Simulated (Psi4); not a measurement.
# CH2BCl2F (SMILES FB(Cl)CCl) at B2PLYP/6-31G(d) (density fitting for correlation, spherical functions)

What is the energy change on altering one bond length of CH2BCl2F at B2PLYP/6-31G* (density fitting for correlation, spherical functions)? 

The results are computed with Psi4 1.11.

1 further run of the same task is left out (set aside as unsound or not needed). Runs told in other sessions of the task aren't counted.

## (1) The system as given

The species is CH2BCl2F (7 atoms), meant as a singlet with charge 0. As SMILES, `FB(Cl)CCl`. Geometry: relaxed at PBE0-D4/def2-TZVP. This is one conformer, not always the lowest.

Bond lengths: F1–B2 1.315 Å, B2–Cl3 1.747 Å, B2–C4 1.569 Å, C4–Cl5 1.795 Å, C4–H6 1.089 Å, C4–H7 1.087 Å. Angles: F1–B2–Cl3 118.1°, F1–B2–C4 120.1°, Cl3–B2–C4 121.8°, B2–C4–Cl5 103.6°, B2–C4–H6 113.2°, B2–C4–H7 114.4°, Cl5–C4–H6 107.3°, Cl5–C4–H7 107.4°, H6–C4–H7 110.3°.

## (2) A single-point energy at B2PLYP/6-31G(d) (density fitting for correlation, spherical functions)

ch2bcl2f.in

```
memory 2.2 GB

molecule {
  0 1
  F      2.73896905    -1.45168761     1.92506400
  B      0.67066380    -1.41143644     0.54820955
  Cl    -0.46959694    -4.27777303    -0.63022366
  C     -0.67406531     1.16426027    -0.04006219
  Cl     0.91595025     2.27485231    -2.82211699
  H     -0.39608660     2.57815335     1.43033370
  H     -2.67018301     0.99512978    -0.49756489
  units bohr
  symmetry c1
  no_reorient
  no_com
}

set {
  basis                6-31G*
  puream               true
  e_convergence        1e-09
  d_convergence        1e-08
  scf_type             pk
  dft_radial_points    99
  dft_spherical_points 590
  num_frozen_docc      13
}

e, wfn = energy('b2plyp', return_wfn=True)
print_variables()
```

On the command line:

```
$ psi4 -i ch2bcl2f.in -o ch2bcl2f.out -n 1
```

ch2bcl2f.out:

```text
[...]
  Running in c1 symmetry.
[...]
  Nuclear repulsion =  251.699498220549827
[...]
  Multiplicity = 1
[...]
  Nalpha       = 28
  Nbeta        = 28
[...]
    Number of basis functions: 82
[...]
   @RKS iter   1: -1083.73919074990204   -3.56542e-01   4.67901e-03 DIIS/ADIIS
[...]
   @RKS iter  11: -1083.80577435782584   -1.27329e-11   9.33838e-09 DIIS
[...]
    Orbital Energies [Eh]
    ---------------------
    Doubly Occupied:
       1A   -102.915142     2A   -102.913109     3A    -25.398477
       4A    -10.681117     5A     -9.928137     6A     -9.923347
       7A     -7.566739     8A     -7.563993     9A     -7.562944
      10A     -7.561735    11A     -7.556670    12A     -7.556393
      13A     -7.230757    14A     -1.407410    15A     -0.992285
      16A     -0.967782    17A     -0.795684    18A     -0.668502
      19A     -0.592787    20A     -0.575815    21A     -0.562553
      22A     -0.524919    23A     -0.491717    24A     -0.453991
      25A     -0.413378    26A     -0.398719    27A     -0.371510
      28A     -0.361663
[...]
  @RKS Final Energy: -1083.80577435782584
   => Energetics <=
    Nuclear Repulsion Energy =            251.6994982205498275
    One-Electron Energy =               -1996.7811127473951274
    Two-Electron Energy =                 698.1584899507240607
    DFT Exchange-Correlation Energy =     -36.8826497817047141
    Empirical Dispersion Energy =           0.0000000000000000
    VV10 Nonlocal Energy =                  0.0000000000000000
    Total Energy =                      -1083.8057743578258396
[...]
 Multipole Moments:
 ------------------------------------------------------------------------------------
     Multipole            Electronic (a.u.)      Nuclear  (a.u.)        Total (a.u.)
 ------------------------------------------------------------------------------------
 L = 1.  Multiply by 2.5417464519 to convert [e a0] to [Debye]
 Dipole X            :        -29.0084691           28.4813852           -0.5270839
 Dipole Y            :         43.8820978          -43.6131782            0.2689197
 Dipole Z            :         38.4556203          -37.9307716            0.5248487
 Magnitude           :                                                    0.7909496
[...]
```

Wall time 13 s (1 thread of AMD EPYC 7R43 (Zen 3), shared host); peak memory 1 GiB.

## (3) The distorted shape at the same level

ch2bcl2f.xyz

```xyz
7
CH2BCl2F
F      1.766298    -0.741349     1.091332
B      0.671798    -0.720049     0.362732
Cl     0.068398    -2.236849    -0.260868
C     -0.039802     0.642951     0.051432
Cl     0.801598     1.230651    -1.420768
H      0.107298     1.391151     0.829532
H     -1.413000     0.526600    -0.263300
```

ch2bcl2f_ase.py

```python
import numpy as np
from ase.calculators.psi4 import Psi4
from ase.io import read

mol = read('ch2bcl2f.xyz')
calc = Psi4(atoms=mol, method='b2plyp', basis='6-31G*', memory='2200MB', num_threads=1, charge=0, multiplicity=1, label='calc', reference='rks')
calc.psi4.set_options({'puream': True, 'e_convergence': 1e-09, 'd_convergence': 1e-08, 'scf_type': 'pk', 'dft_radial_points': 99, 'dft_spherical_points': 590, 'num_frozen_docc': 13})
mol.calc = calc

print(f'energy: {mol.get_potential_energy():.6f} eV')
```

On the command line:

```
$ python ch2bcl2f_ase.py
```

calc.dat:

```text
[...]
  Running in c1 symmetry.
[...]
  Nuclear repulsion =  250.303040810500875
[...]
  Multiplicity = 1
[...]
  Nalpha       = 28
  Nbeta        = 28
[...]
    Number of basis functions: 82
[...]
   @RKS iter   1: -1083.69857204464233   -4.54395e-01   4.52245e-03 DIIS/ADIIS
[...]
   @RKS iter  12: -1083.76499443724651    0.00000e+00   3.95736e-09 DIIS
[...]
    Orbital Energies [Eh]
    ---------------------
    Doubly Occupied:
       1A   -102.916663     2A   -102.914201     3A    -25.400904
       4A    -10.709462     5A     -9.927183     6A     -9.926744
       7A     -7.567407     8A     -7.565803     9A     -7.562002
      10A     -7.560751    11A     -7.560049    12A     -7.559784
      13A     -7.233243    14A     -1.409646    15A     -0.990702
      16A     -0.967178    17A     -0.780869    18A     -0.667064
      19A     -0.587580    20A     -0.577852    21A     -0.563900
      22A     -0.498664    23A     -0.477525    24A     -0.455343
      25A     -0.412408    26A     -0.397205    27A     -0.366590
      28A     -0.360666
[...]
  @RKS Final Energy: -1083.76499443724651
   => Energetics <=
    Nuclear Repulsion Energy =            250.3030408105008746
    One-Electron Energy =               -1993.9786075685321975
    Two-Electron Energy =                 696.7471294441218106
    DFT Exchange-Correlation Energy =     -36.8365571233369380
    Empirical Dispersion Energy =           0.0000000000000000
    VV10 Nonlocal Energy =                  0.0000000000000000
    Total Energy =                      -1083.7649944372465143
[...]
 Multipole Moments:
 ------------------------------------------------------------------------------------
     Multipole            Electronic (a.u.)      Nuclear  (a.u.)        Total (a.u.)
 ------------------------------------------------------------------------------------
 L = 1.  Multiply by 2.5417464519 to convert [e a0] to [Debye]
 Dipole X            :          2.7436331           -3.1960254           -0.4523923
 Dipole Y            :         -3.0456092            3.3318541            0.2862448
 Dipole Z            :          0.3439078            0.1600446            0.5039524
 Magnitude           :                                                    0.7352298
[...]
```

The script printed:

```text
energy: -29496.437808 eV
```

Wall time 13 s (1 thread of AMD EPYC 7R43 (Zen 3), shared host); peak memory 1 GiB.

## (4) What came out

At B2PLYP/6-31G* (density fitting for correlation, spherical functions), 13 core orbitals frozen:

| quantity | value |
| --- | --- |
| first shape: total energy | -1084.01224 Eh |
| first shape: HOMO energy (SCF part's orbitals) | -9.84 eV |
| first shape: LUMO energy (SCF part's orbitals) | 0.38 eV |
| first shape: HOMO–LUMO gap (SCF part's orbitals) | 10.22 eV |
| distorted shape: total energy | -1083.97410 Eh |
| distorted shape: HOMO energy (SCF part's orbitals) | -9.81 eV |
| distorted shape: LUMO energy (SCF part's orbitals) | 0.35 eV |
| distorted shape: HOMO–LUMO gap (SCF part's orbitals) | 10.17 eV |
| energy change with the C4–H7 bond stretched from 1.087 to 1.414 Å | 1.038 eV |

In words: With the C4–H7 bond stretched from 1.087 to 1.414 Å the energy rises by 1.04 eV (24 kcal/mol). The first shape isn't relaxed at this level, so the change isn't measured from a minimum.
